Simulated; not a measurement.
I need the interaction energy of a dimer with the counterpoise correction of CH4BN, SMILES B1CN1. Use the program's Python interface. Settings (for the species named): Hartree-Fock, def2-SVP basis, multiplicity 1.

```yaml
atoms:
  - { symbol: B, position_ang: [-0.7193, -0.4762, -0.4113] }
  - { symbol: C, position_ang: [0.1808, 0.6228, 0.2142] }
  - { symbol: N, position_ang: [0.4495, -0.7397, 0.4646] }
  - { symbol: H, position_ang: [-1.7965, -0.6924, -0.7500] }
  - { symbol: H, position_ang: [0.9022, 1.1072, -0.4997] }
  - { symbol: H, position_ang: [-0.2202, 1.1622, 1.1058] }
  - { symbol: H, position_ang: [1.2648, -1.0519, -0.1692] }
```

The script, `dimer.py`:
```python
# -*- coding: utf-8 -*-
"""Interaction energy of two CH4BN molecules, with the counterpoise correction."""

import dft

FIRST = [
    ("B", (-0.7281, -0.4665, -0.4048)),
    ("C", (0.172, 0.6325, 0.2207)),
    ("N", (0.4407, -0.73, 0.4711)),
    ("H", (-1.8053, -0.6827, -0.7435)),
    ("H", (0.8934, 1.1169, -0.4932)),
    ("H", (-0.229, 1.1719, 1.1123)),
    ("H", (1.256, -1.0422, -0.1627)),
]
SECOND = [
    ("B", (-2.1124, -3.9048, -0.7153)),
    ("C", (-3.117, -4.1896, 0.4331)),
    ("N", (-2.1518, -3.1698, 0.5734)),
    ("H", (-1.5363, -4.4102, -1.5724)),
    ("H", (-4.1604, -3.8098, 0.2546)),
    ("H", (-2.9139, -5.0781, 1.078)),
    ("H", (-2.6265, -2.2188, 0.389)),
]

def energy(atoms, ghosts=()):
    molecule = dft.Crystal.molecule()
    for symbol, xyz in atoms:
        molecule = molecule.atom(symbol, xyz)
    calc = (
        molecule.calculation()
        .basis(gaussian="def2-SVP")
        .functional("hf")
    )
    deck = calc.input()
    if ghosts:
        deck = deck.set(dft.key.basis.gaussian.ghost_atoms, [{"symbol": s, "position_ang": list(xyz)} for s, xyz in ghosts])
    return dft.Session.from_dict(deck).plan().execute().report["free_energy_ev"]

# ghost atoms carry the functions of the partner
both = energy(FIRST + SECOND)
alone = energy(FIRST) + energy(SECOND)
ghosted = energy(FIRST, SECOND) + energy(SECOND, FIRST)
print(f"dimer {both:.6f} eV")
print(f"interaction, uncorrected   {(both - alone):8.3f} eV")
print(f"interaction, counterpoise  {(both - ghosted):8.3f} eV")
print(f"basis-set superposition    {(alone - ghosted):8.3f} eV")
```

`python dimer.py` gives:
```text
dimer -6484.937454 eV
interaction, uncorrected      0.169 eV
interaction, counterpoise     0.199 eV
basis-set superposition       0.029 eV
```

Uncorrected it is 0.169 eV, with the counterpoise correction 0.199 eV; the difference, 0.03 eV, is the superposition error. In this basis both values are repulsive.

Notes:
- Total energies depend on the basis set; only differences at equal settings carry meaning.
- The dimer is a generated trial pose of unrelaxed monomers, not a minimum, so the figure is no binding energy, and the basis set is small.
- Hartree-Fock leaves correlation out, so bond, atomisation and ionisation energies come out well too low.
- This level lacks the dispersion part of the attraction (electrostatics and induction are there), which can decide the sign where the interaction is weak.
- Hardware and time: 2 s on 1 thread of Intel(R) Xeon(R) 6975P-C (Granite Rapids) (shared host), peak memory 0.27 GiB.
